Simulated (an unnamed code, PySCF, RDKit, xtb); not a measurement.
# Solving BGeClF, step by step

Task: start from the formula BGeClF (odd number of electrons), draw up candidate structures, narrow them down in stages, and characterise the one that lies lowest at 298.15 K.

Plan: many cheap relaxations first (GFN2-xTB), then density-functional screening, relaxation at B3LYP-D3(BJ)/def2-SVP, vibrations and a final energy. The numbers are computed, not measured.

3 further runs of the same task are left out: 3 set aside as unsound or not needed.

## 1. Drawing up candidates

A program enumerates the bonding patterns with one Lewis structure each (two rings at most, one unusual centre or charged pair), with their diastereomers. O–O, O–halogen and N–halogen bonds and N–N–N chains are not drawn. That gives 5 candidates.

| label | SMILES | spin |
| --- | --- | --- |
| c136 | F/[B]=[Ge]\[Cl] | doublet |
| c150 | [F]/[Ge]=[B]/Cl | doublet |
| c211 | [B]=[Ge]([F])[Cl] | doublet |
| c284 | F/[B]=[Ge]/[Cl] | doublet |
| c401 | [F]/[Ge]=[B]\Cl | doublet |

Candidates are built by distance geometry, with a force field where one applies, in up to four conformers (letters a to d). 6 starts with atoms placed at random are added, to find patterns that the rules miss.

## 2. Cheap relaxation of all starts

All 11 starts are relaxed the same way. One of them, c150a (enumerated, embedded by distance geometry and UFF), in full:

start.xyz

```xyz
4
c150a
B     -0.432338    -0.604132     2.282001
Cl     0.731243    -1.180859     1.773402
F     -2.269351     0.375850     2.995150
Ge    -1.358585     1.038335     2.426002
```

Started as:

```sh
$ xtb start.xyz --gfn 2 --opt --uhf 1
```

The log of the run (excerpt; [...] marks lines left out):

```text
* xtb version 6.7.1
[...]
          :  # basis functions                  28          :
[...]
          :  # electrons                        21          :
[...]
          :  Hamiltonian                  GFN2-xTB          :
[...]
          :  net charge                          0          :
          :  unpaired electrons                  1          :
[...]
   *** convergence criteria satisfied after 17 iterations ***
[...]
   *** GEOMETRY OPTIMIZATION CONVERGED AFTER 18 ITERATIONS ***
[...]
   *** convergence criteria satisfied after 3 iterations ***
[...]
         ::                     SUMMARY                     ::
         :::::::::::::::::::::::::::::::::::::::::::::::::::::
         :: total energy             -12.451129291338 Eh    ::
         :: gradient norm              0.000478787255 Eh/a0 ::
         :: HOMO-LUMO gap              0.645179700439 eV    ::
         ::.................................................::
         :: SCC energy               -12.473071787740 Eh    ::
         :: -> isotropic ES            0.019906439415 Eh    ::
         :: -> anisotropic ES          0.002031322730 Eh    ::
         :: -> anisotropic XC         -0.003306129683 Eh    ::
         :: -> dispersion             -0.002457478408 Eh    ::
         :: repulsion energy           0.021942496402 Eh    ::
         :: add. restraining           0.000000000000 Eh    ::
         :: total charge               0.000000000000 e     ::
         :::::::::::::::::::::::::::::::::::::::::::::::::::::
[...]
        11        1.0000           -0.3112145              -8.4686 (HOMO)
        12        0.0000           -0.2875045              -7.8234 (LUMO)
[...]
     #   Z          covCN         q      C6AA      α(0)
     1   5 B        1.784     0.216    37.612    12.922
     2  17 Cl       0.832    -0.113   102.594    15.495
     3   9 F        0.709    -0.319    12.557     4.184
     4  32 Ge       1.676     0.216   252.069    33.202
[...]
     #   Z sym  total        # sym  WBO       # sym  WBO       # sym  WBO
 ---------------------------------------------------------------------------
     1   5 B    2.869 --     4 Ge   1.430     2 Cl   1.388
     2  17 Cl   1.482 --     1 B    1.388
     3   9 F    1.176 --     4 Ge   1.116
     4  32 Ge   2.630 --     1 B    1.430     3 F    1.116
 ---------------------------------------------------------------------------
[...]
molecular dipole:
                 x           y           z       tot (Debye)
 q only:        0.815       0.074      -0.427
   full:        1.536      -0.200      -0.732       4.355
molecular quadrupole (traceless):
[...]
          | TOTAL ENERGY              -12.451129291338 Eh   |
          | GRADIENT NORM               0.000478787255 Eh/α |
          | HOMO-LUMO GAP               0.645179700439 eV   |
           -------------------------------------------------
[...]
```

## 3. The minima found

11 of the 11 relaxations converged; 6 ended on a minimum already found. 5 distinct structures remain:

| label | start | SMILES after | spin | energy (kcal/mol) |
| --- | --- | --- | --- | --- |
| c538 | random and drawn | F[B]1[Cl]->[Ge]1 | doublet | 0.0 |
| c284a | drawn | F/[B]=[Ge]/[Cl] | doublet | 5.8 |
| c510 | random and drawn | [F][Ge][B]Cl | doublet | 11.3 |
| c150a | drawn | [F]/[Ge]=[B]/Cl | doublet | 11.4 |
| c211a | drawn | [B]=[Ge]([F])[Cl] | doublet | 63.8 |

GFN2-xTB has no spin polarisation, so it can't rank spin states and is rough for open shells.

## 4. Screening with a density functional

A choice of the minima (the low ones first, few conformers of a pattern, up to a cap) and the lowest that fell apart get a single point at r2SCAN-D4/def2-SVP on the tight-binding geometry, and one at HF/STO-3G for comparison. The first, c538:

input.yaml

```yaml
crystal:
  periodic: [false, false, false]
  atoms:
    - {symbol: B, position_ang: [-0.109992, -0.191808, 0.536810]}
    - {symbol: Cl, position_ang: [0.998247, 1.319157, 0.546142]}
    - {symbol: F, position_ang: [-0.220687, -0.784251, 1.714860]}
    - {symbol: Ge, position_ang: [-0.210978, 0.365422, -1.333732]}
basis:
  gaussian:
    orbitals: def2-SVP
magnetization:
  spin_polarized: true
  initial_magnetization: 1
scf:
  lower_state_search: off
hamiltonian:
  xc: r2scan
  dispersion: d4
```

Started as:

```sh
$ dft run input.yaml --threads 1 --pin off --max-ram 2610MiB --events-out events.jsonl --progress --plain --runs-dir runs
```

The log of the run (excerpt; [...] marks lines left out):

```text
Warning: RAYON_NUM_THREADS=1 ignored (pool sized by the plan → 1); use --threads N
Functional definition: r2SCAN
  name "r2SCAN"
[...]
848 factors; their error is unknown
[...]
mean field -72418.62990824 eV, -2661.3355620176 hartree, gradient 4.9e-6 eV, S^2 0.754794; 0 other end points of the search recorded, 0 dependent functions left out
reference -72418.62991712 eV, -2661.3355623436 hartree; 32, 31 occupied and 46, 47 virtual orbitals, 848 factors
Total energy: -72418.65266308 eV, -2661.3363982424 hartree
Checks for a lower state left out: stability, starts, cluster_reference, orbital_swaps, neighbouring_geometries, increment
```

Run time: 4.5 s. Hardware: 1 thread of AMD EPYC 7B13 (Zen 3), shared host.

Relative energies in kcal/mol, each column from its lowest structure that stays in one piece:

| label | SMILES | spin | GFN2-xTB | HF/STO-3G | r2SCAN-D4/def2-SVP |
| --- | --- | --- | --- | --- | --- |
| c538 | F[B]1[Cl]->[Ge]1 | doublet | 0.0 | 0.0 | 0.0 |
| c284a | F/[B]=[Ge]/[Cl] | doublet | 5.8 | 9.2 | 14.7 |
| c510 | [F][Ge][B]Cl | doublet | 11.3 | 80.5 | 35.2 |
| c150a | [F]/[Ge]=[B]/Cl | doublet | 11.4 | 71.5 | 35.8 |

## 5. Relaxing the best candidates

3 candidates are relaxed at B3LYP-D3(BJ)/def2-SVP (chosen among the lowest in one piece). The first, c538:

input.yaml

```yaml
crystal:
  periodic: [false, false, false]
  atoms:
    - symbol: B
      position_ang: [-0.109992, -0.191808, 0.536810]
    - symbol: Cl
      position_ang: [0.998247, 1.319157, 0.546142]
    - symbol: F
      position_ang: [-0.220687, -0.784251, 1.714860]
    - symbol: Ge
      position_ang: [-0.210978, 0.365422, -1.333732]
basis:
  gaussian: {orbitals: def2-SVP}
magnetization: {spin_polarized: true, initial_magnetization: 1}
relax: {f_tol: 0.003}
hamiltonian: {xc: {name: B3LYP}, dispersion: d3bj}
```

Started as:

```sh
$ dft run input.yaml --threads 1 --pin off --max-ram 2610MiB --events-out events.jsonl --progress --plain --runs-dir runs
```

The log of the run (excerpt; [...] marks lines left out):

```text
Warning: RAYON_NUM_THREADS=1 ignored (pool sized by the plan → 1); use --threads N
[...]
Functional definition: B3LYP
  name "B3LYP"
[...]
816 factors; integrals over basis functions are off by at most 2.6e-4 eV
[...]
mean field -72422.71127197 eV, -2661.4855493679 hartree, gradient 2.7e-5 eV, S^2 0.751950; 0 other end points of the search recorded, 0 dependent functions left out
[...]
reference -72422.71146601 eV, -2661.4855564988 hartree; 32, 31 occupied and 46, 47 virtual orbitals, 816 factors
relax step   1: F+E_penalty+E_count = -72422.90388175 eV  Δ(F+E_penalty+E_count) = +0.000e0 eV  max|allowed force component| = 1.752e0 eV/Å  Δτ_max = 0.0000 Å  (31 SCF iters, accepted)
[...]
relax step   3: F+E_penalty+E_count = -72423.14362435 eV  Δ(F+E_penalty+E_count) = -7.875e-2 eV  max|allowed force component| = 3.276e-1 eV/Å  Δτ_max = 0.0831 Å  (36 SCF iters, accepted)
[...]
relax step  11: F+E_penalty+E_count = -72423.19683195 eV  Δ(F+E_penalty+E_count) = -1.196e-6 eV  max|allowed force component| = 2.928e-3 eV/Å  Δτ_max = 0.0015 Å  (31 SCF iters, accepted)
816 factors; integrals over basis functions are off by at most 3.8e-4 eV
[...]
mean field -72423.00462285 eV, -2661.4963298139 hartree, gradient 1.8e-5 eV, S^2 0.751904; 5 other end points of the search recorded, 0 dependent functions left out
[...]
reference -72423.00482078 eV, -2661.4963370879 hartree; 32, 31 occupied and 46, 47 virtual orbitals, 816 factors
Total energy: -72423.19702988 eV, -2661.5034006421 hartree
Atom 0 at     0.015275    -0.024200     0.543806 Å, force    -0.002068    -0.002416    -0.001688 eV/Å
Atom 1 at     1.120408     1.387662     0.812766 Å, force     0.002328     0.002928     0.000827 eV/Å
Atom 2 at    -0.266943    -0.793899     1.575413 Å, force    -0.000159    -0.000424     0.000833 eV/Å
Atom 3 at    -0.412150     0.138958    -1.467905 Å, force    -0.000101    -0.000088     0.000028 eV/Å
Dipole moment:    -0.098423    -0.080283    -0.146190 e Å
```

Run time: 47 s. Hardware: 1 thread of AMD EPYC 7B13 (Zen 3), shared host.

Energy change by step (eV): 0.0000, -0.1610, -0.2397, -0.2772, -0.2755, -0.2888, -0.2924, -0.2923, -0.2928, -0.2929, -0.2930.

After the run. Bond lengths: B1–Cl2 1.813 Å, B1–F3 1.318 Å, B1–Ge4 2.063 Å. Angles: Cl2–B1–F3 118.0°, Cl2–B1–Ge4 102.1°, F3–B1–Ge4 139.9°.

## 6. After refinement

| label | spin | r2SCAN-D4/def2-SVP (kcal/mol) | B3LYP-D3(BJ)/def2-SVP, relaxed (kcal/mol) | time | note |
| --- | --- | --- | --- | --- | --- |
| c284a | doublet | 14.7 | 0.0 | 92 s | same minimum as c538 |
| c538 | doublet | 0.0 | 0.0 | 47 s | rearranged to F[B](Cl)[Ge] |
| c510 | doublet | 35.2 | 36.1 | 58 s |  |

c284a: Bond lengths: B1–Cl2 1.813 Å, B1–F3 1.318 Å, B1–Ge4 2.063 Å. Angles: Cl2–B1–F3 118.0°, Cl2–B1–Ge4 102.1°, F3–B1–Ge4 139.9°.

c538: Bond lengths: B1–Cl2 1.813 Å, B1–F3 1.318 Å, B1–Ge4 2.063 Å. Angles: Cl2–B1–F3 118.0°, Cl2–B1–Ge4 102.1°, F3–B1–Ge4 139.9°.

c510: Bond lengths: B1–Cl2 1.698 Å, B1–Ge4 2.080 Å, F3–Ge4 1.789 Å. Angles: Cl2–B1–Ge4 173.9°, B1–Ge4–F3 92.9°.

## 7. Are they minima? Harmonic frequencies

The lowest few in one piece go on as finalists. Harmonic vibrations at B3LYP-D3(BJ)/def2-SVP test each finalist and give the zero-point energy and the thermal terms. The first, c538:

input.yaml

```yaml
crystal:
  periodic: [false, false, false]
  atoms:
    - {symbol: B, position_ang: [0.015275, -0.024200, 0.543806]}
    - {symbol: Cl, position_ang: [1.120408, 1.387662, 0.812766]}
    - {symbol: F, position_ang: [-0.266943, -0.793899, 1.575413]}
    - {symbol: Ge, position_ang: [-0.412150, 0.138958, -1.467905]}
basis:
  gaussian:
    orbitals: def2-SVP
magnetization:
  spin_polarized: true
  initial_magnetization: 1
hamiltonian:
  xc: {name: B3LYP}
  dispersion: d3bj
scf:
  lower_state_search: off
phonons: {}
```

Started as:

```sh
$ dft run input.yaml --threads 1 --pin off --max-ram 2610MiB --events-out events.jsonl --progress --plain --runs-dir runs
```

The log of the run (excerpt; [...] marks lines left out):

```text
Warning: RAYON_NUM_THREADS=1 ignored (pool sized by the plan → 1); use --threads N
[... 2 set-up lines as earlier in the session ...]
[...]
814 factors; integrals over basis functions are off by at most 3.9e-4 eV
[...]
mean field -72423.00461271 eV, -2661.4963294414 hartree, gradient 1.8e-6 eV, S^2 0.751904; 0 other end points of the search recorded, 0 dependent functions left out
[...]
reference -72423.00481361 eV, -2661.4963368244 hartree; 32, 31 occupied and 46, 47 virtual orbitals, 814 factors
[...]
814 factors; integrals over basis functions are off by at most 3.9e-4 eV
mean field -72423.00457301 eV, -2661.4963279824 hartree, gradient 1.4e-6 eV, S^2 0.751904; 0 other end points of the search recorded, 0 dependent functions left out
[...]
reference -72423.00477392 eV, -2661.4963353657 hartree; 32, 31 occupied and 46, 47 virtual orbitals, 814 factors
[...]
814 factors; integrals over basis functions are off by at most 3.9e-4 eV
mean field -72423.00462638 eV, -2661.4963299437 hartree, gradient 1.8e-6 eV, S^2 0.751905; 0 other end points of the search recorded, 0 dependent functions left out
[...]
reference -72423.00482730 eV, -2661.4963373276 hartree; 32, 31 occupied and 46, 47 virtual orbitals, 814 factors
Total energy: -72423.19702273 eV, -2661.5034003791 hartree
Atom 0 at     0.015275    -0.024200     0.543806 Å, force    -0.001955    -0.002271    -0.001645 eV/Å
Atom 1 at     1.120408     1.387662     0.812766 Å, force     0.002344     0.002951     0.000816 eV/Å
Atom 2 at    -0.266943    -0.793899     1.575413 Å, force    -0.000247    -0.000530     0.000793 eV/Å
Atom 3 at    -0.412150     0.138958    -1.467905 Å, force    -0.000142    -0.000149     0.000036 eV/Å
Dipole moment:    -0.098422    -0.080283    -0.146190 e Å
Vibrations: 67.28 264.31 355.21 448.69 769.23 1325.81 cm⁻¹, zero-point energy 0.200268 eV
Checks for a lower state left out: stability, starts, cluster_reference, orbital_swaps, neighbouring_geometries, increment
```

It took 54 s on 1 thread of AMD EPYC 7B13 (Zen 3), shared host.

## 8. Zero-point energy and free-energy terms

At 298.15 K and 1 atm, ideal gas, rigid rotor and harmonic oscillator:

| label | SMILES | spin | point group | lowest mode (cm⁻¹) | zero-point (kcal/mol) | G − E (kcal/mol) |
| --- | --- | --- | --- | --- | --- | --- |
| c538 | F[B](Cl)[Ge] | doublet | Cs | 67 | 4.6 | -14.9 |
| c510 | [F][Ge][B]Cl | doublet | Cs | 44 | 3.6 | -16.6 |

## 9. The final energy

Each finalist gets a single point at CCSD(T)/def2-SVP + MP2/def2-TZVPP - MP2/def2-SVP.

c538, CCSD(T)/def2-SVP:

Changes to input.yaml since step 7:

```diff
@@ -13,7 +13,6 @@
   initial_magnetization: 1
-hamiltonian:
-  xc: {name: B3LYP}
-  dispersion: d3bj
+correlation:
+  method: ccsd_t
+  frozen_orbitals: {Cl: 5, B: 1, Ge: 9, F: 1}
 scf:
-  lower_state_search: off
-phonons: {}
+  omitted_lower_state_checks: [cluster_reference]
```

Started as:

```sh
$ dft run input.yaml --threads 1 --pin off --max-ram 2610MiB --events-out events.jsonl --progress --plain --runs-dir runs
```

The log of the run (excerpt; [...] marks lines left out):

```text
Warning: RAYON_NUM_THREADS=1 ignored (pool sized by the plan → 1); use --threads N
Functional definition: HF
  name "HF"
[...]
742 factors; integrals over basis functions are off by at most 1.2e-3 eV
[...]
mean field -72342.45542808 eV, -2658.5362015045 hartree, gradient 4.2e-6 eV, S^2 0.765548; 6 other end points of the search recorded, 0 dependent functions left out
16 core orbitals not correlated: weight in the atoms' cores, before any rotation towards them, 1.000 or more for the frozen orbitals, at most 0.000 for the correlated occupied ones
reference -72342.45542808 eV, -2658.5362015045 hartree; 16, 15 occupied and 46, 47 virtual orbitals, 742 factors
second order -15.80380848 eV of doubles, -0.00000000 eV of singles
cycle   1  -15.83484730 eV  change   -3.1e-2 eV  update   1.1e-1
[...]
cycle  13  -16.37991207 eV  change   -2.3e-5 eV  update   3.2e-5
perturbative correction -0.43769043 eV, -0.0160848268 hartree
Total energy: -72359.27303059 eV, -2659.1542369973 hartree
Checks for a lower state left out: cluster_reference
```

Wall time 18 s (1 thread of AMD EPYC 7B13 (Zen 3), shared host).

## 10. c538 at MP2/def2-TZVPP

input.yaml

```yaml
crystal:
  periodic: [false, false, false]
  atoms:
    - symbol: B
      position_ang: [0.015275, -0.024200, 0.543806]
    - symbol: Cl
      position_ang: [1.120408, 1.387662, 0.812766]
    - symbol: F
      position_ang: [-0.266943, -0.793899, 1.575413]
    - symbol: Ge
      position_ang: [-0.412150, 0.138958, -1.467905]
basis:
  gaussian: {orbitals: def2-TZVPP}
magnetization: {spin_polarized: true, initial_magnetization: 1}
correlation: {method: mp2, frozen_orbitals: {Cl: 5, B: 1, Ge: 9, F: 1}}
```

Started as:

```sh
$ dft run input.yaml --threads 1 --pin off --max-ram 2610MiB --events-out events.jsonl --progress --plain --runs-dir runs
```

The log of the run (excerpt; [...] marks lines left out):

```text
Warning: RAYON_NUM_THREADS=1 ignored (pool sized by the plan → 1); use --threads N
[... 2 set-up lines as earlier in the session ...]
[...]
985 factors; integrals over basis functions are off by at most 9.3e-4 eV
[...]
mean field -72358.09021881 eV, -2659.1107694661 hartree, gradient 1.9e-6 eV, S^2 0.766331; 6 other end points of the search recorded, 0 dependent functions left out
16 core orbitals not correlated: weight in the atoms' cores, before any rotation towards them, 1.000 or more for the frozen orbitals, at most 0.000 for the correlated occupied ones
reference -72358.09021881 eV, -2659.1107694661 hartree; 16, 15 occupied and 120, 121 virtual orbitals, 985 factors
second order -19.87077687 eV of doubles, -0.00000000 eV of singles
Total energy: -72377.96099568 eV, -2659.8410070474 hartree
```

Run time: 17 s. Hardware: 1 thread of AMD EPYC 7B13 (Zen 3), shared host.

## 11. c510 at CCSD(T)/def2-SVP

input.yaml

```yaml
crystal:
  periodic: [false, false, false]
  atoms:
    - {symbol: B, position_ang: [-0.468558, -0.527536, 0.321148]}
    - {symbol: Cl, position_ang: [-1.633255, -1.762160, 0.262819]}
    - {symbol: F, position_ang: [0.799730, 1.570294, -1.054428]}
    - {symbol: Ge, position_ang: [0.998463, 0.919812, 0.600161]}
basis:
  gaussian:
    orbitals: def2-SVP
magnetization:
  spin_polarized: true
  initial_magnetization: 1
correlation:
  method: ccsd_t
  frozen_orbitals: {Cl: 5, B: 1, Ge: 9, F: 1}
scf:
  omitted_lower_state_checks: [cluster_reference]
```

Started as:

```sh
$ dft run input.yaml --threads 1 --pin off --max-ram 2610MiB --events-out events.jsonl --progress --plain --runs-dir runs
```

The log of the run (excerpt; [...] marks lines left out):

```text
Warning: RAYON_NUM_THREADS=1 ignored (pool sized by the plan → 1); use --threads N
[... 2 set-up lines as earlier in the session ...]
[...]
744 factors; integrals over basis functions are off by at most 1.3e-3 eV
[...]
mean field -72340.64283255 eV, -2658.4695898472 hartree, gradient 4.1e-6 eV, S^2 0.765996; 5 other end points of the search recorded, 0 dependent functions left out
16 core orbitals not correlated: weight in the atoms' cores, before any rotation towards them, 1.000 or more for the frozen orbitals, at most 0.000 for the correlated occupied ones
reference -72340.64283255 eV, -2658.4695898472 hartree; 16, 15 occupied and 46, 47 virtual orbitals, 744 factors
second order -15.91512735 eV of doubles, -0.00000000 eV of singles
cycle   1  -15.92549123 eV  change   -1.0e-2 eV  update   1.2e-1
[...]
cycle  13  -16.51908601 eV  change    5.5e-7 eV  update   3.4e-5
perturbative correction -0.48301842 eV, -0.0177505996 hartree
Total energy: -72357.64493698 eV, -2659.0944056606 hartree
Checks for a lower state left out: cluster_reference
```

Wall time 17 s (1 thread of AMD EPYC 7B13 (Zen 3), shared host).

## 12. The ranking

Energies in kcal/mol from c538; G adds the thermal terms to the CCSD(T)/def2-SVP + MP2/def2-TZVPP - MP2/def2-SVP energy.

| label | SMILES | spin | B3LYP-D3(BJ)/def2-SVP | HF/def2-SVP | MP2/def2-SVP | CCSD(T)/def2-SVP + MP2/def2-TZVPP - MP2/def2-SVP | G | share at equilibrium | T1 |
| --- | --- | --- | --- | --- | --- | --- | --- | --- | --- |
| c538 | F[B](Cl)[Ge] | doublet | 0.0 | 0.0 | 0.0 | 0.0 | 0.0 | 100.0 % | 0.015 |
| c510 | [F][Ge][B]Cl | doublet | 36.1 | 41.8 | 39.2 | 32.8 | 31.2 | < 0.1 % | 0.018 |

Lowest found: c538, `F[B](Cl)[Ge]`, a doublet of point group Cs. Bond lengths: B1–Cl2 1.813 Å, B1–F3 1.318 Å, B1–Ge4 2.063 Å. Angles: Cl2–B1–F3 118.0°, Cl2–B1–Ge4 102.1°, F3–B1–Ge4 139.9°.

```xyz
4

B     0.0153   -0.0242    0.5438
Cl    1.1204    1.3877    0.8128
F    -0.2669   -0.7939    1.5754
Ge   -0.4122    0.1390   -1.4679
```

## 13. Density, orbitals and dipole (PBE0/def2-TZVPD)

input.yaml

```yaml
crystal:
  periodic: [false, false, false]
  atoms:
    - {symbol: B, position_ang: [0.015275, -0.024200, 0.543806]}
    - {symbol: Cl, position_ang: [1.120408, 1.387662, 0.812766]}
    - {symbol: F, position_ang: [-0.266943, -0.793899, 1.575413]}
    - {symbol: Ge, position_ang: [-0.412150, 0.138958, -1.467905]}
basis:
  gaussian:
    orbitals: def2-TZVPD
total_charge: 0
magnetization:
  spin_polarized: true
  initial_magnetization: 1
hamiltonian:
  xc: {name: PBE0}
output: {forces: true, orbitals: {seedname: orbitals}}
```

Started as:

```sh
$ dft run input.yaml --threads 1 --pin off --max-ram 2610MiB --events-out events.jsonl --progress --plain --runs-dir runs
```

The log of the run (excerpt; [...] marks lines left out):

```text
Warning: RAYON_NUM_THREADS=1 ignored (pool sized by the plan → 1); use --threads N
Functional definition: PBE0
  name "PBE0"
[...]
1096 factors; their error is unknown
[...]
mean field -72422.06854857 eV, -2661.4619297188 hartree, gradient 1.5e-5 eV, S^2 0.753738; 4 other end points of the search recorded, 0 dependent functions left out
[...]
reference -72422.06859013 eV, -2661.4619312460 hartree; 32, 31 occupied and 145, 146 virtual orbitals, 1096 factors
Total energy: -72422.06859013 eV, -2661.4619312460 hartree
Atom 0 at     0.015275    -0.024200     0.543806 Å, force     0.057093     0.066987     0.029285 eV/Å
Atom 1 at     1.120408     1.387662     0.812766 Å, force    -0.163080    -0.203301    -0.053116 eV/Å
Atom 2 at    -0.266943    -0.793899     1.575413 Å, force     0.054029     0.134871    -0.163644 eV/Å
Atom 3 at    -0.412150     0.138958    -1.467905 Å, force     0.051957     0.001443     0.187474 eV/Å
Dipole moment:    -0.126293    -0.089051    -0.225168 e Å
```

Run time: 17 s. Hardware: 1 thread of AMD EPYC 7B13 (Zen 3), shared host; peak memory 0.54 GiB.

[end of part 1 of 2]
